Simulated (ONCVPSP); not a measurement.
# An ONCV potential for zinc, from input to tests

Aim: build the potential from the settings below, then test how well it stands in for the atom: other configurations, scattering, ghost states and the plane-wave cutoff that it needs.

The numbers are computed with ONCVPSP 4.0.1.1 (patched build) (PBE, scalar-relativistic, spin-unpolarised reference atom).

## (1) Settings

Typed settings, in words:

```
element                 : zinc (Zn, Z = 30)
type                    : optimised norm-conserving Vanderbilt (ONCV)
frozen core             : [Ne]
valence charge          : 20
reference configuration : 3s2 3p6 3d10 4s2
partial waves           : 3s+4s: rc 1.10 bohr, ncon 3, nbas 7, qcut 13.6 1/bohr, 2 projectors; 3p: rc 0.70 bohr, ncon 3, nbas 6, qcut 10 1/bohr, 3 projectors, debl 3.8 Ha; 3d: rc 1.40 bohr, ncon 3, nbas 8, qcut 8.8 1/bohr, 3 projectors, debl 3.7 Ha
local potential         : polynomial inside 0.55 bohr (lpopt 5, dvloc0 -1 Ha)
core correction         : Teter function, fcfact 4, rcfact 1.25
```

An earlier all-electron run gives the scale for the radii.

All-electron outer shells of the reference configuration (PBE, scalar-relativistic, ld1.x):

| shell | level (eV) | outermost node (bohr) | outermost maximum (bohr) |
| --- | --- | --- | --- |
| 2p | -1004.03 | – | 0.15 |
| 3s | -129.23 | 0.28 | 0.59 |
| 3p | -83.40 | 0.25 | 0.59 |
| 3d | -10.14 | – | 0.57 |
| 4s | -5.98 | 0.85 | 2.09 |
| 4p | -1.12 | 0.92 | 3.08 |

## (2) Generating the potential

File Zn.dat:

```
# ATOM AND REFERENCE CONFIGURATION
# atsym  z   nc   nv     iexc    psfile
  Zn 30.00    3    4        4      upf
#
#   n    l    f
    1    0    2.00
    2    0    2.00
    2    1    6.00
    3    0    2.00
    3    1    6.00
    3    2   10.00
    4    0    2.00
#
# PSEUDOPOTENTIAL AND OPTIMIZATION
# lmax
    2
#
#   l,   rc,      ep,       ncon, nbas, qcut
    0    1.10    0.00    3    7   13.60
    1    0.70    0.00    3    6   10.00
    2    1.40    0.00    3    8    8.80
#
# LOCAL POTENTIAL
# lloc, lpopt,  rc(5),   dvloc0
    4    5    0.55   -1.00
#
# VANDERBILT-KLEINMAN-BYLANDER PROJECTORs
# l, nproj, debl
    0    2    3.30
    1    3    3.80
    2    3    3.70
#
# MODEL CORE CHARGE
# icmod, fcfact, rcfact
    3    4.00    1.25
#
# LOG DERIVATIVE ANALYSIS
# epsh1, epsh2, depsh
   -6.00    5.00    0.04
#
# OUTPUT GRID
# rlmax, drl
    6.00    0.01
#
# TEST CONFIGURATIONS
# ncnf
    4
# nvcnf
#   n    l    f
    4
    3    0    2.00
    3    1    6.00
    3    2   10.00
    4    0    1.00
#
    4
    3    0    2.00
    3    1    6.00
    3    2   10.00
    4    0    0.00
#
    4
    3    0    2.00
    3    1    6.00
    3    2    9.00
    4    0    0.00
#
    5
    3    0    2.00
    3    1    6.00
    3    2   10.00
    4    0    1.00
    4    1    1.00
#
```

Run with:

```bash
oncvpsp.x < Zn.dat > Zn.out
```

The output, Zn.out (without the consistency checks and plot data):

```text
ONCVPSP  (Optimized Norm-Conservinng Vanderbilt PSeudopotential)
scalar-relativistic version 4.0.1.1, modified

#   n    l    f        energy (Ha)
    1    0    2.00    -3.5006446E+02
    2    0    2.00    -4.2567923E+01
    2    1    6.00    -3.6897366E+01
    3    0    2.00    -4.7492011E+00
    3    1    6.00    -3.0649849E+00
    3    2   10.00    -3.7265387E-01
    4    0    2.00    -2.1971926E-01

Reference configufation results
  iterations    29
  all-electron total energy (Ha)   -1.79601874D+03

Begin loop to  construct optimized pseudo wave functions
and semi-local pseudopoentials for all angular momenta

Calculating optimized projector #   1

 for l=   0

    Fraction of norm inside rc  0.935030
    Optimizing pswf for qcut=  13.60 a_B^-1,  ecut=  92.46 Ha
    Residual kinetic energy error=  7.08D-08 Ha

    Energy error per electron        Cutoff
         Ha          eV             Ha
         0.01000     0.27211       44.90
         0.00100     0.02721       58.20
         0.00010     0.00272       68.90
         0.00001     0.00027       77.66

Calculating optimized projector #   2

 for l=   0

    Fraction of norm inside rc  0.032367
    Optimizing pswf for qcut=  13.60 a_B^-1,  ecut=  92.46 Ha
    Residual kinetic energy error=  1.24D-08 Ha

    Energy error per electron        Cutoff
         Ha          eV             Ha
         0.01000     0.27211       27.10
         0.00100     0.02721       46.59
         0.00010     0.00272       60.73
         0.00001     0.00027       71.17

   Wellstate for l =  1  n =  4
     eigenvalue =   0.7350
     asymptotic potential =   1.2350
     half-point radius =  2.0619

   Wellstate for l =  1  n =  5
     eigenvalue =   4.5350
     asymptotic potential =   5.0350
     half-point radius =  1.9181

Calculating optimized projector #   1

 for l=   1

    Fraction of norm inside rc  0.538904
    Optimizing pswf for qcut=  10.03 a_B^-1,  ecut=  50.26 Ha
    Residual kinetic energy error=  1.02D-03 Ha

    Energy error per electron        Cutoff
         Ha          eV             Ha
         0.01000     0.27211       37.37
         0.00100     0.02721       51.89
         0.00010     0.00272      229.55

Calculating optimized projector #   2

 for l=   1

    Fraction of norm inside rc  0.050842
    Optimizing pswf for qcut=  10.03 a_B^-1,  ecut=  50.26 Ha
    Residual kinetic energy error=  1.66D-04 Ha

    Energy error per electron        Cutoff
         Ha          eV             Ha
         0.01000     0.27211       30.69
         0.00100     0.02721       40.60
         0.00010     0.00272       71.71
         0.00001     0.00027      306.90

Calculating optimized projector #   3

 for l=   1

    Fraction of norm inside rc  0.037179
    Optimizing pswf for qcut=  10.03 a_B^-1,  ecut=  50.26 Ha
    Residual kinetic energy error=  2.78D-04 Ha

    Energy error per electron        Cutoff
         Ha          eV             Ha
         0.01000     0.27211       33.17
         0.00100     0.02721       43.48
         0.00010     0.00272       84.62
         0.00001     0.00027      246.21

   Wellstate for l =  2  n =  5
     eigenvalue =   3.3273
     asymptotic potential =   3.8273
     half-point radius =  2.7006

   Wellstate for l =  2  n =  7
     eigenvalue =   7.0273
     asymptotic potential =   7.5273
     half-point radius =  3.1453

Calculating optimized projector #   1

 for l=   2

    Fraction of norm inside rc  0.850583
    Optimizing pswf for qcut=   8.80 a_B^-1,  ecut=  38.69 Ha
    Residual kinetic energy error=  8.20D-04 Ha

    Energy error per electron        Cutoff
         Ha          eV             Ha
         0.01000     0.27211       32.68
         0.00100     0.02721       38.84
         0.00010     0.00272      135.61

Calculating optimized projector #   2

 for l=   2

    Fraction of norm inside rc  0.144737
    Optimizing pswf for qcut=   8.80 a_B^-1,  ecut=  38.69 Ha
    Residual kinetic energy error=  5.14D-03 Ha

    Energy error per electron        Cutoff
         Ha          eV             Ha
         0.01000     0.27211       36.52
         0.00100     0.02721       84.14
         0.00010     0.00272      191.28

Calculating optimized projector #   3

 for l=   2

    Fraction of norm inside rc  0.085642
    Optimizing pswf for qcut=   8.80 a_B^-1,  ecut=  38.69 Ha
    Residual kinetic energy error=  1.99D-02 Ha

    Energy error per electron        Cutoff
         Ha          eV             Ha
         0.01000     0.27211       41.29
         0.00100     0.02721       68.99
         0.00010     0.00272      142.26
         0.00001     0.00027      217.17

Construct Vanderbilt / Kleinmman-Bylander projectors

B matrix Hermiticity error, ll=   0
   1   2    5.5777E-04

  Orthonormal projector coefficients  3.3665E+01  3.7109E+00

B matrix Hermiticity error, ll=   1
   1   2    6.8904E-04
   1   3   -1.3609E-03
   2   3    2.4754E-04

  Orthonormal projector coefficients  1.7843E+02  2.0873E+01  3.5051E+00

B matrix Hermiticity error, ll=   2
   1   2   -4.2076E-04
   1   3   -4.4099E-04
   2   3   -2.5604E-04

  Orthonormal projector coefficients  1.3288E+02 -9.0622E+00 -5.1170E+00

Model core correction analysis
  based on d2Exc/dn_idn_j

d2excae - all-electron derivatives

   -4.422430D-02   -4.108143D-02   -3.009841D-02   -1.791750D-03
   -4.108160D-02   -3.956075D-02   -2.971718D-02   -2.123797D-03
   -3.009875D-02   -2.971738D-02   -2.747084D-02   -6.134413D-03
   -1.791628D-03   -2.123548D-03   -6.133193D-03   -3.284590D-02

d2excps - pseudofunction derivatives with no core correction

   -5.143413D-02   -4.605467D-02   -2.728698D-02   -2.436530D-03
   -4.605577D-02   -4.367248D-02   -2.790779D-02   -2.540771D-03
   -2.728719D-02   -2.790793D-02   -2.829196D-02   -5.789170D-03
   -2.436380D-03   -2.540566D-03   -5.787950D-03   -3.276428D-02

rms 2nd derivative error    2.987671E-03

rmatch, rhocmatch    0.3570   61.4030

Teter function model core charge with specified parameters

d2excps - pseudofunction derivatives with core correction

   -4.504261D-02   -4.303887D-02   -2.712346D-02   -2.042865D-03
   -4.303894D-02   -4.171646D-02   -2.775110D-02   -2.357540D-03
   -2.712365D-02   -2.775126D-02   -2.830280D-02   -5.777718D-03
   -2.042769D-03   -2.357321D-03   -5.776498D-03   -3.274013D-02

rms 2nd derivative error    1.573319E-03

Pseudoatom total energy -214.109770

Diagnostic tests using Vanderbilt-Kleinman-Bylander pseudopotentials
  1 or more projectors used as specified by nproj input data

   l    rcore       rmatch      e in        delta e   norm test  slope test

   0   1.1058621   1.1394384  -4.7492011   0.0000046   1.0002484   1.0002342
   0   1.1058621   1.1394384  -0.2197193   0.0000094   1.0000699   1.0000537

   1   0.7018664   0.7231765  -3.0649849   0.0000354   1.0002424   1.0004441
   1   0.7018664   0.7231765   0.7350151   0.0003053   1.0006379   1.0006379
   1   0.7018664   0.7231765   4.5350152   0.0001790   1.0008762   1.0008762

   2   1.4048184   1.4474718  -0.3726539  -0.0002522   0.9998325   0.9995859
   2   1.4048184   1.4474718   3.3273461  -0.0010668   1.0002742   1.0002742
   2   1.4048184   1.4474718   7.0273461  -0.0003071   1.0002679   1.0002679

 Testing for bound ghosts
   n   l    E NL Schr. Eq   E Basis Diag.   E Cutoff

   1   0       -4.749197       -4.749172    155.28
   2   0       -0.219710        0.019858    155.28

   2   1       -3.064949       -3.053413    449.79

   3   2       -0.372906       -0.371222    224.81

 Testing for highly-localized positive-energy ghosts
       l    <radius>/rc     E Basis Diag.   E Cutoff

       0        0.873679       17.532076    155.28  WARNING - GHOST(+)

       1        0.506798      323.528128    449.79  WARNING - GHOST(+)

       1        0.872455      453.343986    449.79  WARNING - GHOST(+)

       2        0.463586      111.350149    224.81  WARNING - GHOST(+)

       2        0.519049      162.983528    224.81  WARNING - GHOST(+)

       2        0.615793      223.922747    224.81  WARNING - GHOST(+)

Test configuration 0

   n   l     f        eae           eps        diff
   1   0  2.0000 -350.06445616
   2   0  2.0000  -42.56792348
   2   1  6.0000  -36.89736575
   3   0  2.0000   -4.74920109   -4.74919650    4.58D-06
   3   1  6.0000   -3.06498485   -3.06494941    3.54D-05
   3   2 10.0000   -0.37265387   -0.37290606   -2.52D-04
   4   0  2.0000   -0.21971926   -0.21970982    9.44D-06

    Total energies and differences
      AE_ref= -1.79601874D+03  AE_tst= -1.79601874D+03  dif=  0.00D+00
      PS_ref= -2.14109770D+02  PS_tst= -2.14109770D+02  dif= -2.36D-12
      PSP excitation error=  2.36D-12

Test configuration 1

   n   l     f        eae           eps        diff
   1   0  2.0000 -350.42135238
   2   0  2.0000  -42.91734076
   2   1  6.0000  -37.24740084
   3   0  2.0000   -5.10449800   -5.10543478   -9.37D-04
   3   1  6.0000   -3.42081080   -3.42136270   -5.52D-04
   3   2 10.0000   -0.72618666   -0.72777607   -1.59D-03
   4   0  1.0000   -0.51441851   -0.51416142    2.57D-04

    Total energies and differences
      AE_ref= -1.79601874D+03  AE_tst= -1.79565534D+03  dif=  3.63D-01
      PS_ref= -2.14109770D+02  PS_tst= -2.13746452D+02  dif=  3.63D-01
      PSP excitation error=  8.31D-05

Test configuration 2

   n   l     f        eae           eps        diff
   1   0  2.0000 -350.83756540
   2   0  2.0000  -43.32207430
   2   1  6.0000  -37.65307431
   3   0  2.0000   -5.51656336   -5.51946192   -2.90D-03
   3   1  6.0000   -3.83325218   -3.83521137   -1.96D-03
   3   2 10.0000   -1.13393886   -1.13772837   -3.79D-03

    Total energies and differences
      AE_ref= -1.79601874D+03  AE_tst= -1.79497759D+03  dif=  1.04D+00
      PS_ref= -2.14109770D+02  PS_tst= -2.13069037D+02  dif=  1.04D+00
      PSP excitation error=  4.21D-04

Test configuration 3

   n   l     f        eae           eps        diff
   1   0  2.0000 -351.62881192
   2   0  2.0000  -44.13272502
   2   1  6.0000  -38.46184034
   3   0  2.0000   -6.28704514   -6.28516269    1.88D-03
   3   1  6.0000   -4.59603184   -4.59421337    1.82D-03
   3   2  9.0000   -1.86385530   -1.85568816    8.17D-03

    Total energies and differences
      AE_ref= -1.79601874D+03  AE_tst= -1.79348800D+03  dif=  2.53D+00
      PS_ref= -2.14109770D+02  PS_tst= -2.11580147D+02  dif=  2.53D+00
      PSP excitation error=  1.12D-03

Test configuration 4

   n   l     f        eae           eps        diff
   1   0  2.0000 -350.14717402
   2   0  2.0000  -42.64629352
   2   1  6.0000  -36.97601048
   3   0  2.0000   -4.83172740   -4.83234134   -6.14D-04
   3   1  6.0000   -3.14775197   -3.14810550   -3.54D-04
   3   2 10.0000   -0.45364362   -0.45478535   -1.14D-03
   4   0  1.0000   -0.27200652   -0.27190893    9.76D-05
   4   1  1.0000   -0.07720344   -0.07717247    3.10D-05

    Total energies and differences
      AE_ref= -1.79601874D+03  AE_tst= -1.79583182D+03  dif=  1.87D-01
      PS_ref= -2.14109770D+02  PS_tst= -2.13922860D+02  dif=  1.87D-01
      PSP excitation error=  1.83D-05
```

Wall time 7.1 s (1 thread of Neoverse-N1, shared host).

All-electron and pseudo partial waves u(r) = r·R(r), from the program's wave files:

| r (bohr) | 3s AE | 3s PS |
| --- | --- | --- |
| 0.070 | -0.0690 | 0.1571 |
| 0.140 | -0.7035 | 0.3263 |
| 0.210 | -0.5258 | 0.5127 |
| 0.280 | 0.0276 | 0.7112 |
| 0.350 | 0.5889 | 0.9065 |
| 0.420 | 1.0052 | 1.0771 |
| 0.490 | 1.2486 | 1.2027 |
| 0.560 | 1.3470 | 1.2701 |
| 0.630 | 1.3399 | 1.2756 |
| 0.700 | 1.2664 | 1.2265 |
| 0.770 | 1.1559 | 1.1365 |
| 0.840 | 1.0293 | 1.0220 |
| 0.910 | 0.9000 | 0.8981 |
| 0.980 | 0.7762 | 0.7759 |
| 1.050 | 0.6624 | 0.6622 |
| 1.120 | 0.5605 | 0.5604 |
| 1.190 | 0.4712 | 0.4711 |
| 1.260 | 0.3940 | 0.3939 |
| 1.330 | 0.3279 | 0.3278 |
| 1.400 | 0.2720 | 0.2719 |
| 1.470 | 0.2249 | 0.2248 |
| 1.540 | 0.1855 | 0.1854 |
| 1.610 | 0.1526 | 0.1525 |
| 1.680 | 0.1253 | 0.1253 |
| 1.750 | 0.1028 | 0.1027 |
| 1.820 | 0.0841 | 0.0841 |

Densities times 4π (e/bohr³); a dash where the program caps the true core:

| r (bohr) | pseudo valence | true core | model core |
| --- | --- | --- | --- |
| 0.070 | 13.48 | – | 227.2 |
| 0.210 | 34.51 | – | 120 |
| 0.350 | 59.05 | 69.82 | 30.56 |
| 0.490 | 68.86 | 5.177 | 2.806 |
| 0.630 | 60.07 | 0.3577 | 0.01899 |
| 0.770 | 40.81 | 0.02444 | 0.00437 |
| 0.910 | 22.99 | 0.001683 | 3.738e-05 |
| 1.050 | 11.36 | 0.0001182 | 7.82e-05 |
| 1.190 | 5.412 | 8.494e-06 | 2.309e-05 |
| 1.330 | 2.844 | 6.15e-07 | 1.748e-07 |
| 1.470 | 1.742 | 0 | 0 |
| 1.610 | 1.144 | 0 | 0 |
| 1.750 | 0.7926 | 0 | 0 |

## (3) Transferability, from the output's test configurations

The tests as a table, with energies relative to 3s2 3p6 3d10 4s2.

| valence configuration | charge | ΔE all-electron (eV) | error AE − PS (meV) |
| --- | --- | --- | --- |
| 3s2 3p6 3d10 4s1 | +1 | 9.889 | +2.3 |
| 3s2 3p6 3d10 4s0 | +2 | 28.331 | +11 |
| 3s2 3p6 3d9 4s0 | +3 | 68.865 | +30 |
| 3s2 3p6 3d10 4s1 4p1 | 0 | 5.087 | +0.5 |

## (4) Logarithmic derivatives

Taken from the files of the generation run. The phase is arctan(r·R′/R) of the radial function R, unwrapped, with energies in Ha. A pole is an energy at which the radial function vanishes at the test radius. The pseudo phase is shifted by a multiple of π to meet the all-electron one at the reference energy. Levels narrower than the energy grid can be missing from the poles. The last column is the largest difference on the grid between −0.5 and +0.5 Ha.

| channel | radius (bohr) | reference (Ha) | poles AE | poles PS | window around the reference with phases within 0.05 rad (Ha) | largest difference near zero (rad) |
| --- | --- | --- | --- | --- | --- | --- |
| s | 1.12 | -0.22 | -3.78 | -3.78 | the whole range | 0.000 |
| p | 0.71 | -3.06 | none | none | the whole range | 0.000 |
| d | 1.42 | -0.37 | 0.14 | 0.14 | the whole range | 0.000 |

Phases (rad) along the scan:

| E (Ha) | d AE | d PS | s AE | s PS |
| --- | --- | --- | --- | --- |
| -5.96 | 1.320 | 1.320 | 0.055 | 0.055 |
| -5.40 | 1.304 | 1.304 | -0.812 | -0.812 |
| -4.84 | 1.285 | 1.285 | -1.265 | -1.265 |
| -4.28 | 1.261 | 1.261 | -1.468 | -1.468 |
| -3.72 | 1.231 | 1.230 | -1.581 | -1.581 |
| -3.16 | 1.189 | 1.189 | -1.657 | -1.657 |
| -2.60 | 1.127 | 1.127 | -1.717 | -1.717 |
| -2.04 | 1.023 | 1.022 | -1.769 | -1.769 |
| -1.48 | 0.796 | 0.795 | -1.819 | -1.819 |
| -0.92 | 0.034 | 0.032 | -1.872 | -1.872 |
| -0.36 | -1.193 | -1.194 | -1.931 | -1.931 |
| 0.20 | -1.600 | -1.600 | -2.001 | -2.001 |
| 0.76 | -1.797 | -1.798 | -2.090 | -2.090 |
| 1.32 | -1.975 | -1.975 | -2.208 | -2.208 |
| 1.88 | -2.220 | -2.221 | -2.376 | -2.376 |
| 2.44 | -2.664 | -2.665 | -2.617 | -2.618 |
| 3.00 | -3.374 | -3.376 | -2.952 | -2.955 |
| 3.56 | -3.941 | -3.941 | -3.344 | -3.347 |
| 4.12 | -4.231 | -4.232 | -3.694 | -3.698 |
| 4.68 | -4.388 | -4.388 | -3.951 | -3.955 |

## (5) Convergence and ghost test

From the same output: the cutoffs (Ha) at which the residual kinetic energy of the hardest occupied pseudo-wave falls to 1 and 0.1 mHa per electron are 58 Ha and 230 Ha.


Cutoff (Ha) at which the first wave of each channel reaches a given error (Ha per electron):

| error | s | p | d |
| --- | --- | --- | --- |
| 1.0e-02 | 44.9 | 37.4 | 32.7 |
| 3.2e-03 | 51.9 | 41.9 | 35.2 |
| 1.0e-03 | 58.2 | 51.9 | 38.8 |
| 3.2e-04 | 64.0 | 187.2 | 71.6 |
| 1.0e-04 | 68.9 | 229.5 | 135.6 |
| 3.2e-05 | 73.5 | 327.0 | 202.9 |

## (6) Outcome

```
                                                quantity                                                                                            value
  cutoffs for 1 and 0.1 mHa per electron, occupied waves                                                                                 58 Ha and 230 Ha
                                            bound ghosts                                                                                       none found
                                          GHOST(+) flags  s at 477 eV, p at 8804 eV, d at 3030 eV, d at 4435 eV (2 near or above the test basis's cutoff)
                            largest test error (AE − PS)                                                                     +30 meV, for 3s2 3p6 3d9 4s0
largest phase difference near zero energy, channels read                                                                                        0.000 rad
 rms error of d²Exc/dn², without and with the model core                                                                                2.99 and 1.57 mHa
```

What this shows: By total energies transferability is fair: the largest error is 30 meV on 68.9 eV, for 3s2 3p6 3d9 4s0. That test lies far up in energy; among those under 40 eV, nearer to bonding, the largest error is 11 meV. The potential is hard: the looser tolerance needs 58 Ha. The tighter tolerance needs 230 Ha, and converged work needs a cutoff nearer that. No bound ghost shows below the valence levels. Near zero energy the phases of the channels with partial waves agree within 0.001 rad. The program also flags highly localised states, GHOST(+) (s, p, d).
